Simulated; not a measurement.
# Li5Fe5Ni2O12: random occupations of a lattice

Aim: for Li5Fe5Ni2O12, place the elements on a lattice in several ways and compare the relaxed cells.

Method: DFT PBE, scalar-relativistic, plane waves, PAW.

## 1. The system as given

The cell holds 24 atoms (Fe5Li5Ni2O12): a = 5.271 Å, b = 5.271 Å, c = 6.455 Å, α = 90.00°, β = 90.00°, γ = 120.00°.

The sites of an ideal rock salt lattice, at a guessed lattice constant, take 2 Ni, 5 Fe, 5 Li; 12 O (sublattices apart by semicolons), with a shake of 0.02 Å. Warren-Cowley parameters of the first shell (negative: unlike neighbours preferred): Fe-Li -0.04, Fe-Ni +0.00, Li-Ni +0.00. In a cell this small the draw can fall short of the order aimed at.

The coordinates stand in the first input below.

## 2. Relaxing on a coarse mesh

A cheap relaxation: coarse mesh, no symmetry, loose thresholds.

The input, input.yaml:

```yaml
crystal:
  lattice:
    - [-3.727, -3.727, 0.0]
    - [0.0, 3.727, 3.727]
    - [-3.727, 3.727, -3.727]
  atoms:
    - { symbol: Li, position: [0.5012120922, 0.9984648285, 0.000141867] }
    - { symbol: Li, position: [0.9980369013, 0.0003168676, 0.9986609549] }
    - { symbol: Li, position: [0.5062400604, 0.4996777164, 0.0033378143] }
    - { symbol: Li, position: [0.8364584889, 0.6667208001, 0.6649323161] }
    - { symbol: Li, position: [0.6660161261, 0.834976308, 0.3343843404] }
    - { symbol: O, position: [0.1638292104, 0.3269049013, 0.8350063718] }
    - { symbol: O, position: [0.6646048487, 0.3368834139, 0.8323475236] }
    - { symbol: O, position: [0.4995713038, 0.5000129515, 0.5057056457] }
    - { symbol: O, position: [0.997446693, 0.4947112284, 0.4967239637] }
    - { symbol: O, position: [0.3404351809, 0.6736320442, 0.1618712728] }
    - { symbol: O, position: [0.8294485896, 0.6690778274, 0.1629230603] }
    - { symbol: O, position: [0.172700447, 0.8320896631, 0.8359558708] }
    - { symbol: O, position: [0.6750278665, 0.8374035677, 0.8315767305] }
    - { symbol: O, position: [0.5039313042, 0.9968369989, 0.5019381748] }
    - { symbol: O, position: [0.9999248007, 0.9969130137, 0.5037744191] }
    - { symbol: O, position: [0.3348792193, 0.1703043171, 0.164557498] }
    - { symbol: O, position: [0.829959566, 0.1686398926, 0.1682577131] }
    - { symbol: Fe, position: [0.8384840785, 0.1747671021, 0.6647406432], spin: 4.0 }
    - { symbol: Fe, position: [0.6656731248, 0.3341177045, 0.3314474961], spin: 4.0 }
    - { symbol: Fe, position: [0.1609055161, 0.3305664375, 0.333349224], spin: 4.0 }
    - { symbol: Fe, position: [0.0063788566, 0.501068295, 0.0033721503], spin: 4.0 }
    - { symbol: Fe, position: [0.1653419404, 0.8359551064, 0.3335204198], spin: 4.0 }
    - { symbol: Ni, position: [0.333800042, 0.16386175, 0.6638186932], spin: 2.0 }
    - { symbol: Ni, position: [0.3404956419, 0.6696365044, 0.6647534619], spin: 2.0 }
  symmetry: { detect: false }
basis:
  ecutwfc: 420
kpoints:
  mp_grid: { grid: [3, 3, 2], shift: [0.0, 0.0, 0.5] }
hamiltonian:
  xc: pbe
scf:
  occupations: { method: gaussian, width: 0.1 }
  lower_state_search: "off"
output:
  forces: true
  stress: true
  eigenvalues: true
  populations: true
magnetization:
  spin_polarized: true
relax:
  adjacent_minimum: "off"
  f_tol: 0.04
  max_steps: 50
  cell: { stress_tol: 0.3 }
```

The run is started by

```console
$ dft run input.yaml --threads 4 --pin off --max-ram 9216MiB --backend cpu --events-out ev --progress --plain --runs-dir out
```

Output, shortened:

```text
Warning: RAYON_NUM_THREADS=4 ignored (pool sized by the plan → 4); use --threads N
[...]
Pseudopotentials: kind: paw
Pseudopotential: Li, paw, valence charge 3, recommended cutoff 420 eV (normal), Li.paw
Pseudopotential: O, paw, valence charge 6, recommended cutoff 420 eV (normal), O.paw
Pseudopotential: Fe, paw, valence charge 16, recommended cutoff 420 eV (normal), Fe.paw
Pseudopotential: Ni, paw, valence charge 18, recommended cutoff 420 eV (normal), Ni.paw
Functional definition: PBE
[...]
Crystal: 24 atoms, lattice volume = 155.310 Å³
Basis set: ecut = 420 eV, 3039 PW (Γ), exchange–correlation on 72×72×90 points (8 copies of the dense FFT grid, shifted against one another)
Bands: 138, of which v1, the nominal top of the filled ones, is band 102 counted from 1 (101 counted from 0)
Symmetry: 1 space group operations
k-points: 9 of 18 (time reversal used)
[...]
Starting moments: Σ|m| = 24 μB on 7 of 24 sites
[...]
SCF iter   1: F=—  HF=-41918.857429 eV  |F-HF|=—  |Δ(HF+E_count)|=         —  Δρ=2.94e-1 (↑7.50e-2 ↓2.94e-1)  dr2=1.35e2  dr2_m=2.86e1  M=11.305 μB ∫|m|=11.858 μB  β_m=0.30  ethr=3.10e-3  ⟨swp⟩=5.3  Hψ=8204  notcnv=0  defer=72
[...]
spin=Collinear: Kerker preconditioning applied to the charge; magnetization (m = ρ↑ − ρ↓) channel mixes plain (no charge-response kernel on spin).
[...]
spin-set hold released at iteration 4 (the charge has settled, or the pull on large starting moments outlasts its swing): the magnetisation degrees of freedom join the quasi-Newton model from the next iteration; the mixer history was flushed
[...]
SCF iter  40: F=—  HF=-41907.262005 eV  |F-HF|=—  |Δ(HF+E_count)|=   3.37e-8  Δρ=1.61e-5 (↑5.09e-6 ↓1.61e-5)  dr2=7.45e-7  dr2_m=7.06e-8  M=8.906 μB ∫|m|=9.051 μB  β_m=0.20  ethr=3.03e-10  ⟨swp⟩=1.6  Hψ=2262  notcnv=0  defer=396
```

## 3. The log goes on: elements placed on the rock salt lattice at random

The log, continued:

```text
SCF iter  41: F=—  HF=-41907.262005 eV  |F-HF|=—  |Δ(HF+E_count)|=   2.27e-8  Δρ=1.01e-5 (↑3.40e-6 ↓1.01e-5)  dr2=1.92e-7  dr2_m=4.16e-8  M=8.906 μB ∫|m|=9.051 μB  β_m=0.29  ethr=3.03e-10  ⟨swp⟩=1.0  Hψ=2088  notcnv=0  defer=396
SCF iter  42: F=—  HF=-41907.262005 eV  |F-HF|=—  |Δ(HF+E_count)|=   1.64e-9  Δρ=1.49e-5 (↑5.77e-6 ↓1.49e-5)  dr2=5.96e-7  dr2_m=5.89e-8  M=8.906 μB ∫|m|=9.051 μB  β_m=0.21  ethr=9.48e-11  ⟨swp⟩=2.0  Hψ=2388  notcnv=0  defer=396  recentre
SCF iter  43: F=—  HF=-41907.262005 eV  |F-HF|=—  |Δ(HF+E_count)|=   1.49e-8  Δρ=7.19e-6 (↑2.45e-6 ↓7.19e-6)  dr2=1.13e-7  dr2_m=1.91e-8  M=8.906 μB ∫|m|=9.051 μB  β_m=0.22  ethr=9.48e-11  ⟨swp⟩=1.8  Hψ=2138  notcnv=0  defer=396
SCF iter  44: F=-41907.262004 eV  HF=-41907.262005 eV  |F-HF|=1.38e-8  |Δ(HF+E_count)|=   1.11e-9  Δρ=3.02e-6 (↑2.07e-6 ↓3.02e-6)  dr2=2.37e-8  dr2_m=4.03e-9  M=8.906 μB ∫|m|=9.051 μB  ethr=4.93e-11  ⟨swp⟩=11.9  Hψ=11797  notcnv=0
SCF 1 converged in 44 iterations: F = -41907.262004 eV  dr2 = 2.37e-8
relax step   1: F+E_penalty+E_count = -41907.26200449 eV  Δ(F+E_penalty+E_count) = +0.000e0 eV  max|allowed force component| = 3.488e0 eV/Å  Δτ_max = 0.0000 Å  P = +73.367 GPa  Ω = 155.310 Å³  (44 SCF iters, dr2 threshold 1.00e-7 eV, accepted)
[... from here on, the SCF cycles and remarks between the steps are left out ...]
relax step   2: F+E_penalty+E_count = -41912.59590015 eV  Δ(F+E_penalty+E_count) = -5.334e0 eV  max|allowed force component| = 2.404e0 eV/Å  Δτ_max = 0.0436 Å  P = +37.060 GPa  Ω = 169.704 Å³  energy of the carried Pulay correction = -9.283e-2 eV  (27 SCF iters, dr2 threshold 2.40e-6 eV, accepted)
relax step   3: F+E_penalty+E_count = -41915.48757090 eV  Δ(F+E_penalty+E_count) = -2.892e0 eV  max|allowed force component| = 1.027e0 eV/Å  Δτ_max = 0.2000 Å  P = +7.643 GPa  Ω = 190.305 Å³  energy of the carried Pulay correction = -2.123e-1 eV  (32 SCF iters, dr2 threshold 2.40e-6 eV, accepted)
relax step   4: F+E_penalty+E_count = -41915.84920930 eV  Δ(F+E_penalty+E_count) = -3.616e-1 eV  max|allowed force component| = 4.894e-1 eV/Å  Δτ_max = 0.2000 Å  P = +0.170 GPa  Ω = 194.983 Å³  energy of the carried Pulay correction = -2.375e-1 eV  (28 SCF iters, dr2 threshold 2.40e-6 eV, accepted)
relax step   5: F+E_penalty+E_count = -41915.74025745 eV  Δ(F+E_penalty+E_count) = +1.090e-1 eV  max|allowed force component| = 1.778e0 eV/Å  Δτ_max = 0.1414 Å  P = +0.221 GPa  Ω = 195.105 Å³  energy of the carried Pulay correction = -2.382e-1 eV  (30 SCF iters, dr2 threshold 2.40e-6 eV, rejected (line search))
relax step   6: F+E_penalty+E_count = -41915.91770462 eV  Δ(F+E_penalty+E_count) = -6.850e-2 eV  max|allowed force component| = 1.881e-1 eV/Å  Δτ_max = 0.0707 Å  P = +0.009 GPa  Ω = 194.789 Å³  energy of the carried Pulay correction = -2.365e-1 eV  (43 SCF iters, accepted)
relax step   7: F+E_penalty+E_count = -41915.92439108 eV  Δ(F+E_penalty+E_count) = -6.686e-3 eV  max|allowed force component| = 1.262e-1 eV/Å  Δτ_max = 0.0623 Å  P = +0.037 GPa  Ω = 194.607 Å³  energy of the carried Pulay correction = -2.355e-1 eV  (24 SCF iters, dr2 threshold 2.40e-6 eV, accepted)
relax step   8: F+E_penalty+E_count = -41915.93650867 eV  Δ(F+E_penalty+E_count) = -1.212e-2 eV  max|allowed force component| = 4.424e-2 eV/Å  Δτ_max = 0.0432 Å  P = +0.000 GPa  Ω = 194.763 Å³  energy of the carried Pulay correction = -2.364e-1 eV  (23 SCF iters, dr2 threshold 9.95e-7 eV, accepted)
relax step   9: F+E_penalty+E_count = -41915.93785725 eV  Δ(F+E_penalty+E_count) = -1.349e-3 eV  max|allowed force component| = 2.471e-2 eV/Å  Δτ_max = 0.0121 Å  P = +0.020 GPa  Ω = 194.717 Å³  energy of the carried Pulay correction = -2.361e-1 eV  (20 SCF iters, dr2 threshold 1.22e-7 eV, accepted)
relax step  10: F+E_penalty+E_count = -41916.76741701 eV  Δ(F+E_penalty+E_count) = -8.296e-1 eV  max|allowed force component| = 3.692e-2 eV/Å  Δτ_max = 0.0000 Å  P = +5.949 GPa  Ω = 194.717 Å³  stress off target by 6.47e0 GPa  SCF on the basis re-selected at this cell (its energy is not comparable with the rows above)  (23 SCF iters)
relax step  11: F+E_penalty+E_count = -41916.82072456 eV  Δ(F+E_penalty+E_count) = -5.331e-2 eV  max|allowed force component| = 1.871e-1 eV/Å  Δτ_max = 0.0346 Å  P = -1.831 GPa  Ω = 204.042 Å³  energy of the carried Pulay correction = -5.772e-2 eV  (27 SCF iters, dr2 threshold 2.40e-6 eV, accepted)
relax step  12: F+E_penalty+E_count = -41916.85921249 eV  Δ(F+E_penalty+E_count) = -3.849e-2 eV  max|allowed force component| = 1.348e-1 eV/Å  Δτ_max = 0.0307 Å  P = +0.296 GPa  Ω = 201.715 Å³  energy of the carried Pulay correction = -4.106e-2 eV  (23 SCF iters, dr2 threshold 2.40e-6 eV, accepted)
relax step  13: F+E_penalty+E_count = -41916.86018265 eV  Δ(F+E_penalty+E_count) = -9.702e-4 eV  max|allowed force component| = 6.498e-2 eV/Å  Δτ_max = 0.0101 Å  P = -0.041 GPa  Ω = 201.952 Å³  energy of the carried Pulay correction = -4.267e-2 eV  (17 SCF iters, dr2 threshold 1.14e-6 eV, accepted)
relax step  14: F+E_penalty+E_count = -41916.86066438 eV  Δ(F+E_penalty+E_count) = -4.817e-4 eV  max|allowed force component| = 3.039e-2 eV/Å  Δτ_max = 0.0118 Å  P = +0.034 GPa  Ω = 201.958 Å³  energy of the carried Pulay correction = -4.270e-2 eV  (18 SCF iters, dr2 threshold 2.64e-7 eV, accepted)
relax step  15: F+E_penalty+E_count = -41916.90267921 eV  Δ(F+E_penalty+E_count) = -4.201e-2 eV  max|allowed force component| = 3.015e-2 eV/Å  Δτ_max = 0.0000 Å  P = +0.044 GPa  Ω = 201.958 Å³  stress off target by 1.68e-1 GPa  SCF on the basis re-selected at this cell (its energy is not comparable with the rows above)  (20 SCF iters)
basis re-selected at this cell: Δ(F+E_penalty+E_count) = -4.201e-2 eV, ΔP = +0.009 GPa vs the last step (what re-selecting the basis moved, of the pressure what is left beyond the Pulay correction that the steps carried, after the strain that the cell walked since its last selection, with what the two solves' SCF thresholds leave and, on support functions, any second-order correction that the steps lacked; it is no measure of the basis error at this ecutwfc). This SCF's stress stands 1.68e-1 GPa from its target on what of the cell is left free (relax.cell.stress_tol is 3.00e-1 GPa) and its largest allowed force component is 3.02e-2 eV/Å (relax.f_tol is 4.00e-2 eV/Å): within both
SCF converged after 20 iterations
Magnetization: 9.0000 μB (106.0000 up, 97.0000 down)
Absolute magnetization: 9.2373 μB (∫|ρ↑−ρ↓|, with the PAW one-centre terms)
Spin contamination: 0.0910 ħ² per cell (⟨S²⟩ above its minimum at these occupations)
Per-site moments (μB) at R_I (Å): [(0.002025129832871389, 0.8290868153867086), (0.006989957023525779, 0.8330823082823495), (-0.0020572972219142223, 0.855701058023175), (0.0016246998840357546, 0.8140018723741259), (0.005859650272065048, 0.8441083699785478), (0.08890350770819234, 0.7907272365852585), (0.06556487625006063, 0.7731324691507966), (0.1080260164738689, 0.8025536346940418), (0.019413408878536455, 0.8119310611053504), (0.01276226891294198, 0.8027350342725917), (0.014599389741501236, 0.7960574545089724), (0.15037670418510016, 0.7941627236643127), (0.1559142303316118, 0.7552263597762763), (0.08556145034199254, 0.8087454076806254), (0.10874463546482775, 0.7995308845342174), (0.006847167848525251, 0.7952630074707885), (0.04984987049461896, 0.799362200709391), (0.8931853383629684, 0.7552263597762763), (1.031303884689981, 0.7960574545089724), (0.8905805390308923, 0.7952630074707885), (1.159672070021161, 0.7941627236643127), (0.7183033149631584, 0.7974952304701527), (1.3980544523502616, 0.8437473640522691), (1.3512506236691229, 0.8024973161558456)]
Free energy (F): -41916.902679 eV
Harris-Foulkes:  -41916.902679 eV  (|F-HF|=5.09e-10)
Internal energy: -41916.848489 eV  (E = F + TS)
E sigma→0 (E₀):  -41916.875584 eV
Entropy (-TS):   -0.054190 eV (-2.258 meV/atom)
Fermi energy:    11.978146 eV
--- Per-component energies (eV) ---
  E_band       = -2589.136187
  E_kinetic    = 4511.954794
  E_local      = -27396.437287  (includes V_loc(G=0)·N_el)
  E_nonlocal   = 2796.288095
  E_hartree    = 11348.307880
  E_xc         = -1693.619259
  E_vxc        = -2171.355715  (∫ρ·V_xc dr)
  E_paw        = -12089.642132  (= ΣΔE_a)
  E_vpaw       = -3026.235374  (= ΣTr[D̂ρ^β])
  E_aug_tail   = 0.035164  (compensation charges beyond the density's cutoff)
  E_ewald      = -19393.735743
  E_smearing   = -0.054190  (= −TS)
  E_closure    = -0.000000  (closes the sum)
  Σ components = -41916.902679   (vs F -41916.902679, Δ=0.00e0)
--- Forces (eV/Å), atoms counted from 1 ---
  atom   1  Li    -0.00420611    -0.00800203     0.00381724
  atom   2  Li    -0.00696610     0.01764032     0.01255866
  atom   3  Li     0.01500324    -0.00533294    -0.00074580
  atom   4  Li    -0.00211606    -0.01101712    -0.01482018
  atom   5  Li     0.00320914     0.00119776     0.00998596
  atom   6  O      0.00666694     0.00877977     0.00683497
  atom   7  O      0.00208649     0.00211666    -0.00238120
  atom   8  O      0.00202767    -0.01679914     0.00431579
  atom   9  O      0.00985410    -0.01304045     0.00893178
  atom  10  O      0.00130958     0.00612925    -0.00207641
  atom  11  O     -0.00136373     0.00798925     0.00246645
  atom  12  O      0.00372056     0.02575746    -0.01663333
  atom  13  O     -0.02073630     0.00802126    -0.01233537
  atom  14  O     -0.01536966    -0.00574622     0.00026236
  atom  15  O      0.00315179    -0.00192093     0.01055248
  atom  16  O     -0.00499409     0.00622369    -0.00504390
  atom  17  O     -0.01224169    -0.00176438     0.00131977
  atom  18  Fe    -0.00748307     0.00367468     0.02069215
  atom  19  Fe     0.00743250    -0.00582005    -0.00418717
  atom  20  Fe     0.01273300     0.00021931    -0.00744929
  atom  21  Fe    -0.00274186    -0.01609783    -0.03015449
  atom  22  Fe     0.00025756     0.00196969    -0.00259340
  atom  23  Ni    -0.00250059    -0.00045392     0.00941268
  atom  24  Ni     0.01326205    -0.00372165     0.00727155
  max |Σ_I F_I| component: 4.63e-6 eV/Å
--- Stress (GPa, compression-positive) ---
        0.164544       0.015361      -0.020196
        0.015359      -0.022283      -0.004647
       -0.020196      -0.004646      -0.011527
  P = ⅓ Tr σ = 0.0436 GPa (0.436 kbar)
--- Band table (eV; the first three rows and the last of 18) ---
  k-point 0 ↑: bands = ["-92.6305", "-92.4805", "-76.5329", "-76.3196", "-76.2771", "-76.2198", "-75.9276", "-53.0613", "-53.0219", "-52.9855", "-52.9408", "-52.8847", "-52.7990", "-42.9449", "-42.6884", "-42.6240", "-42.5971", "-42.5961", "-42.4007", "-42.3933", "-42.3675", "-42.2287", "-42.1797", "-42.1256", "-42.1044", "-42.0833", "-41.8056", "-41.7214", "-33.7517", "-33.2492", "-33.0428", "-32.8768", "-32.8763", "-8.6319", "-7.8985", "-7.3752", "-7.3208", "-7.2535", "-7.2298", "-7.1692", "-7.1201", "-6.9753", "-6.9524", "-6.6941", "-6.4784", "3.9666", "4.0145", "4.0975", "4.3469", "4.9058", "4.9441", "4.9945", "5.0431", "5.0710", "5.3350", "5.7342", "5.8285", "5.9438", "6.0223", "6.1607", "6.2199", "6.2682", "6.3512", "6.5125", "6.7081", "6.8199", "6.8981", "7.0366", "7.2752", "7.3285", "7.4584", "7.5531", "7.6344", "7.7401", "7.8403", "7.9348", "8.2329", "8.4834", "8.5450", "8.8481", "8.9367", "9.3214", "9.4604", "9.5760", "9.7222", "9.8648", "10.0319", "10.1220", "10.1959", "10.2376", "10.3372", "10.4060", "10.4550", "10.6058", "10.6470", "10.6815", "10.7072", "10.7516", "10.8480", "10.8841", "10.9500", "11.0185", "11.0894", "11.1222", "11.3566", "11.4339", "12.4081", "12.4820", "12.9637", "13.1620", "13.2383", "13.3432", "13.3655", "13.4621", "13.6825", "13.7792", "16.1068", "17.9371", "18.3209", "18.7156", "18.8517", "18.8821", "19.9216", "20.9438", "21.0413", "21.3534", "21.4658", "22.4459", "22.7345", "22.8143", "22.9665", "23.2318", "23.5664", "23.7080", "23.8852", "24.1923", "24.2727", "24.3785"]
[... 3 lines left out ...]
--- Relaxed structure (13 steps of the walk, 12 accepted, 2 SCFs on fresh bases) ---
  F+E_penalty+E_count = -41916.90267921 eV   max|allowed force component| = 3.015e-2 eV/Å   (the final SCF, on the basis selected at the relaxed cell)
  cell:  # Å, volume = 201.9576 Å³
    - [-4.115218618355812, -4.051774954838377, 0.005971097268076937]
    - [-0.009768969109792145, 4.055572826680092, 4.0421264996702115]
    - [-4.104532695275714, 4.047060129026357, -4.023844832906684]
  atoms:
    - { symbol: Li, position: [0.4998664321936711, 0.9929031206713771, -0.0035055182751215774] }
    - { symbol: Li, position: [0.9946096002334924, -0.01097840548431206, 0.9928810227330604] }
    - { symbol: Li, position: [0.512910408623194, 0.5154467208161075, -0.00384175669983286] }
    - { symbol: Li, position: [0.8468464923716179, 0.6733882471578693, 0.6750060170605996] }
    - { symbol: Li, position: [0.6616527308278743, 0.8327059797212506, 0.33090110715018806] }
    - { symbol: O, position: [0.14121053081775153, 0.3293200517575391, 0.8289444525998004] }
    - { symbol: O, position: [0.6955652096137506, 0.3286941411352012, 0.829133405600053] }
    - { symbol: O, position: [0.48099021519488644, 0.4805138472869296, 0.48419728031325787] }
    - { symbol: O, position: [0.9882750828610477, 0.4829898146092707, 0.4802837738902005] }
    - { symbol: O, position: [0.30143722103297255, 0.6554189528102445, 0.17557840664576257] }
    - { symbol: O, position: [0.8489659764279013, 0.6659021890890979, 0.17529582018598056] }
    - { symbol: O, position: [0.16654739874477784, 0.8124407589112818, 0.8421732361028245] }
    - { symbol: O, position: [0.6805906312330441, 0.8500699992314635, 0.8172469247928024] }
    - { symbol: O, position: [0.5017793945579581, 1.0200248093123871, 0.4913436415611939] }
    - { symbol: O, position: [1.0181643804227283, 1.0202454111879695, 0.4996829275712684] }
    - { symbol: O, position: [0.3388498643382204, 0.17092277785555263, 0.18265526873529142] }
    - { symbol: O, position: [0.8424902172628621, 0.1880554833837347, 0.17462227784128867] }
    - { symbol: Fe, position: [0.8317863324226011, 0.15900081854632792, 0.6731015361203636] }
    - { symbol: Fe, position: [0.6660026423134476, 0.33892174859179014, 0.32482440073320806] }
    - { symbol: Fe, position: [0.1650569342225242, 0.32720642985472104, 0.3273496675739899] }
    - { symbol: Fe, position: [-0.0038119063473046333, 0.5001695353802711, 0.0061333702262258705] }
    - { symbol: Fe, position: [0.16323559263270576, 0.8415732304278484, 0.3311054440758352] }
    - { symbol: Ni, position: [0.33774808319613236, 0.16802725296766569, 0.6850874003933576] }
    - { symbol: Ni, position: [0.35003243410214385, 0.6705763250784121, 0.6768975184684003] }
--- Löwdin populations: 24 sites ---
  site symbol       q [e]    m [muB]
     0     Li      2.2810     0.0038
     1     Li      2.2751     0.0050
     2     Li      2.2669    -0.0018
     3     Li      2.2918     0.0019
     4     Li      2.2848     0.0059
     5      O      6.8060     0.1248
     6      O      6.8233     0.0908
     7      O      6.8348     0.1410
     8      O      6.7741     0.0277
     9      O      6.7650     0.0210
    10      O      6.7630     0.0233
    11      O      6.9441     0.2031
    12      O      6.8873     0.2242
    13      O      6.8388     0.1133
    14      O      6.8088     0.1434
    15      O      6.7321     0.0110
    16      O      6.7717     0.0699
    17     Fe     14.9954     0.9756
    18     Fe     15.0004     1.1162
    19     Fe     15.0148     0.9604
    20     Fe     14.9687     1.2490
    21     Fe     15.0390     0.7780
    22     Ni     16.9225     1.3755
    23     Ni     16.9416     1.3433
  spilling = 0.004774 (of n_electrons = 203.000000)
```

It took 7.7 min on 4 threads of AMD EPYC 7R43 (Zen 3), shared host; peak memory 1.1 GiB.

The steps of the relaxation:

```csv
step,energy from step 1 (eV/cell),largest force component (eV/Å),pressure (GPa),volume (Å³)
1,0.0000,3.4877,73.37,155.31
2,-5.3339,2.4043,37.06,169.70
3,-8.2256,1.0273,7.64,190.30
4,-8.5872,0.4894,0.17,194.98
5x,-8.4783,1.7782,0.22,195.10
6,-8.6557,0.1881,0.01,194.79
7,-8.6624,0.1262,0.04,194.61
8,-8.6745,0.0442,0.00,194.76
9,-8.6759,0.0247,0.02,194.72
10,-9.5054,0.0369,5.95,194.72
11,-9.5587,0.1871,-1.83,204.04
12,-9.5972,0.1348,0.30,201.71
13,-9.5982,0.0650,-0.04,201.95
14,-9.5987,0.0304,0.03,201.96
15,-9.6407,0.0302,0.04,201.96
```

Step 1 is the start. Steps 10, 15 repeat the geometry before on a plane-wave basis chosen anew for that cell, so the energy can jump there without any move; the table keeps such jumps. 1 step was tried and not accepted (5; marked x where the table lists them).

| input's cell | before | after | change |
| --- | --- | --- | --- |
| a (Å) | 5.271 | 5.775 | +9.6 % |
| b (Å) | 5.271 | 5.726 | +8.6 % |
| c (Å) | 6.455 | 7.030 | +8.9 % |
| α (°) | 90.00 | 89.73 | -0.27° |
| β (°) | 90.00 | 89.34 | -0.66° |
| γ (°) | 120.00 | 119.67 | -0.33° |
| volume (Å³/atom) | 6.47 | 8.41 | +30.0 % |

The atom that moved most is O10, by 0.22 Å, apart from the change of the cell.

[end of part 1 of 2]
